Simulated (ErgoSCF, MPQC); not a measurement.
# CH3B (SMILES B[CH]): a chain of runs

Aim: a series of 16 runs (UBLYP/def2-SVP, ZAPT2/def2-SVP, MP2/def2-SVP) of CH3B and its partners. The setting varied is the angular grid order, frozen virtual. 

The calculation is run with ErgoSCF 3.8, MPQC 2.3.1.

20 further runs of the same task are left out: 1 that didn't finish, 19 set aside as unsound or not needed.

## (1) Starting point

CH3B: 5 atoms, total charge 0, spin state triplet. As SMILES, `B[CH]`. The coordinates come from a GFN2-xTB relaxation.

Bond lengths: B1–C2 1.463 Å, B1–H3 1.182 Å, B1–H4 1.174 Å, C2–H5 1.068 Å. Angles: B1–C2–H5 150.8°, C2–B1–H3 120.4°, C2–B1–H4 121.9°, H3–B1–H4 117.7°.

## (2) A single-point energy at UBLYP/def2-SVP (angmin 6) (run 1)

The input, mol.xyz:

```xyz
5

B     -0.352450    -0.401400    -0.071360
C      0.507540     0.779550    -0.141970
H     -0.308550    -1.118250     0.866820
H     -1.104620    -0.672740    -0.931370
H      1.258080     1.412850     0.277880
```

The input, job.ego:

```
set_nthreads(1)
spin_polarization = 2
scf.output_mulliken_pop = 1
tmpdir = "."
basis = "def2-SVP"
XC.angmin = 6
scf.convergence_threshold = 1e-06
scf.use_diagonalization = 1
scf.max_number_of_iterations = 70
XC.angint = 17
molecule "mol.xyz"
run "BLYP"
```

The basis set def2-SVP is read from a file made from the Basis Set Exchange's data (not shown).

Run with:

```sh
$ ergo job.ego
```

Standard output:

```text
[...]
INDF Weighted mixed functional:
[...]
INSC Energy   1 =        -20.96374383187
[...]
INDE E_LUMO =         -0.17714062195
[...]
INSC Energy  22 =        -64.51251531301  ( diff     -0.000000009119162 )
[...]
RESC CONVERGED after  22 iterations.
RESC FINAL ENERGY:        -64.51251531301
RESC FINAL <S2> =          2.00423364778
[...]
INSC SCF: dipole_moment_x [atomic units] =       0.29621751
INSC SCF: dipole_moment_y [atomic units] =       0.26626679
INSC SCF: dipole_moment_z [atomic units] =       0.14596259
[...]
```

Run time: 3.6 s. Hardware: 1 thread of Arm Neoverse V1, shared host.

## (3) The B atom: a single-point energy at UBLYP/def2-SVP (angmin 6) (run 2)

The input, mol.xyz:

```xyz
1

B      0.000000     0.000000     0.000000
```

Edit job.ego of step 2 so:

```diff
@@ -1,3 +1,3 @@
 set_nthreads(1)
-spin_polarization = 2
+spin_polarization = 1
 scf.output_mulliken_pop = 1
```

The basis set def2-SVP is read from a file made from the Basis Set Exchange's data (not shown).

Run with:

```sh
$ ergo job.ego
```

Standard output:

```text
INMA ERGO version 3.8
[... 6 lines left out ...]
INMA  convergence_threshold := 1e-06
[... 30 lines left out ...]
INSC nuclearEnergy, energy_2el, energy = 0.000000, 8.994122, -24.361020
[... 35 lines left out ...]
INSC nuclearEnergy, energy_2el, energy = 0.000000, 7.738911, -24.622266
[... 35 lines left out ...]
INSC nuclearEnergy, energy_2el, energy = 0.000000, 7.743144, -24.622269
[... 39 lines left out ...]
INSC nuclearEnergy, energy_2el, energy = 0.000000, 7.743139, -24.622274
[... 39 lines left out ...]
INSC nuclearEnergy, energy_2el, energy = 0.000000, 7.743171, -24.622274
[... 38 lines left out ...]
INSC nuclearEnergy, energy_2el, energy = 0.000000, 7.743194, -24.622274
[... 36 lines left out ...]
INSC nuclearEnergy, energy_2el, energy = 0.000000, 7.743190, -24.622274
[... 6 lines left out ...]
INSC SCF: dipole_moment_z [atomic units] =       0.00000000
[... 4 lines left out ...]
INSC Sum of Mulliken atomic spin densities:       1.0000000
```

It took 1.2 s on 1 thread of Arm Neoverse V1, shared host.

No converged result was reached.

Runs 3 to 15 aren't shown in full; the table further down has their settings and results.

## (4) The singlet: a single-point energy at MP2/def2-SVP (frozen virtual 0) (run 16)

The input, input.in:

```
molecule<Molecule>: (
  symmetry = c1
  unit = bohr
  { atoms geometry } = {
    B  [ -0.66603397 -0.75853607 -0.13485086 ]
    C  [ 0.95911160 1.47313600 -0.26828442 ]
    H  [ -0.58307500 -2.11318624 1.63805240 ]
    H  [ -2.08742927 -1.27129435 -1.76003422 ]
    H  [ 2.37742664 2.66989956 0.52511710 ]
  }
)
basis<GaussianBasisSet>: (
  name = "def2-SVP"
  molecule = $:molecule
  basisdir = "."
  puream = yes
)
mpqc: (
  checkpoint = no
  savestate = no
  restart = no
  do_energy = yes
  do_gradient = no
  optimize = no
  mole<MBPT2>: (
    molecule = $:molecule
    basis = $:basis
    memory = 1000000000
    method = mp
    nfzc = 2
    nfzv = 0
    reference<CLHF>: (
      molecule = $:molecule
      basis = $:basis
      total_charge = 0
      memory = 1000000000
      print_evals = yes
      maxiter = 70
      value_accuracy = 1e-08
      guess_wavefunction<CLHF>: (
        molecule = $:molecule
        total_charge = 0
        memory = 1000000000
        value_accuracy = 1e-3
        basis<GaussianBasisSet>: (
          name = "MINI (Huzinaga)"
          molecule = $:molecule
        )
      )
    )
  )
)
```

The basis set def2-SVP is read from a file made from the Basis Set Exchange's data (not shown).

Run with:

```sh
$ mpqc input.in > input.out
```

Standard output:

```text
MPQC: Massively Parallel Quantum Chemistry
[...]
      CLSCF::init: total charge = 0
[...]
      nbasis = 13
[...]
      iter     1 energy =  -63.4596215932 delta = 3.97750e-01
[...]
  LUMO is     8   A =   0.032400
  total scf energy =  -64.1002037930
[...]
  MP2 correlation energy [au]:         -0.196114398838
  MP2 energy [au]:                    -64.296318191859
Value of the MolecularEnergy:  -64.2963181919
[...]
        symmetry = c1
[...]
```

Run time: 1.4 s. Hardware: 1 thread of Arm Neoverse V1, shared host.

## (5) All runs side by side

| run | level | angular grid order | frozen virtual | partner | energy (Eh) | dipole moment (D) | ⟨S²⟩ | wall time |
| --- | --- | --- | --- | --- | --- | --- | --- | --- |
| 1 | UBLYP/def2-SVP (angmin 6) | 17 | – | base | -64.512515 | 1.08 | 2.004 | 3.6 s |
| 2 | UBLYP/def2-SVP (angmin 6) | 17 | – | atoms | not converged | – | – | 1.2 s |
| 3 | UBLYP/def2-SVP (angmin 6) | 17 | – | atoms | not converged | – | – | 1.2 s |
| 4 | UBLYP/def2-SVP (angmin 6) | 17 | – | atoms | -0.496404 | 0.00 | 0.750 | 0.4 s |
| 5 | UBLYP/def2-SVP (angmin 6) | 23 | – | base | -64.513631 | 1.07 | 2.004 | 3.9 s |
| 6 | UBLYP/def2-SVP (angmin 6) | 23 | – | atoms | -0.496404 | 0.00 | 0.750 | 0.42 s |
| 7 | UBLYP/def2-SVP (angmin 6) | 29 | – | base | -64.513623 | 1.07 | 2.004 | 4.8 s |
| 8 | UBLYP/def2-SVP (angmin 6) | 29 | – | atoms | -0.496404 | 0.00 | 0.750 | 0.42 s |
| 9 | UBLYP/def2-SVP (angmin 6) | 41 | – | base | -64.513625 | 1.07 | 2.004 | 6.6 s |
| 10 | UBLYP/def2-SVP (angmin 6) | 41 | – | atoms | -0.496404 | 0.00 | 0.750 | 0.46 s |
| 11 | UBLYP/def2-SVP (angmin 6) | 53 | – | base | -64.513625 | 1.07 | 2.004 | 9.9 s |
| 12 | UBLYP/def2-SVP (angmin 6) | 53 | – | atoms | -0.496404 | 0.00 | 0.750 | 0.48 s |
| 13 | ZAPT2/def2-SVP (frozen virtual 2) | – | 2 | base | -64.301244 | – | – | 1.3 s |
| 14 | MP2/def2-SVP (frozen virtual 2) | – | 2 | other spin | -64.291020 | – | – | 1.4 s |
| 15 | ZAPT2/def2-SVP (frozen virtual 0) | – | 0 | base | -64.306828 | – | – | 1.3 s |
| 16 | MP2/def2-SVP (frozen virtual 0) | – | 0 | other spin | -64.296318 | – | – | 1.4 s |

Convergence of the total energy of triplet CH3B with the angular grid order, against the last point:

| angular grid order | from the last (mEh) | wall time |
| --- | --- | --- |
| 17 | +1.109 | 3.6 s |
| 23 | -0.006 | 3.9 s |
| 29 | +0.001 | 4.8 s |
| 41 | +0.000 | 6.6 s |
| 53 | +0.000 | 9.9 s |

Convergence of the dipole moment of triplet CH3B with the angular grid order, against the last point:

| angular grid order | from the last (D) | wall time |
| --- | --- | --- |
| 17 | +0.0127 | 3.6 s |
| 23 | -0.0002 | 3.9 s |
| 29 | +0.0000 | 4.8 s |
| 41 | +0.0000 | 6.6 s |
| 53 | +0.0000 | 9.9 s |

## (6) Outcome

| quantity | value |
| --- | --- |
| singlet, run 16: total energy | -64.29632 Eh |
| singlet, run 16: HOMO energy (Hartree–Fock orbitals) | -9.92 eV |
| singlet, run 16: LUMO energy (Hartree–Fock orbitals) | 0.88 eV |
| singlet, run 16: HOMO–LUMO gap (Hartree–Fock orbitals) | 10.81 eV |
| singlet, run 16: correlation energy (2 core orbitals frozen) | -196.1 mEh |

**Reading.** For the total energy of triplet CH3B to stay within 1 mEh of the last point, 23 is the first point of the series from which all later ones do (3.9 s against 9.9 s). For the total energy of triplet CH3B to stay within 0.1 mEh of the last point, 23 is the first point of the series from which all later ones do (3.9 s against 9.9 s). For the dipole moment of triplet CH3B to stay within 0.01 D of the last point, 23 is the first point of the series from which all later ones do (3.9 s against 9.9 s). All runs together took 39 s, the longest 9.9 s. 2 of the 16 runs did not end normally.
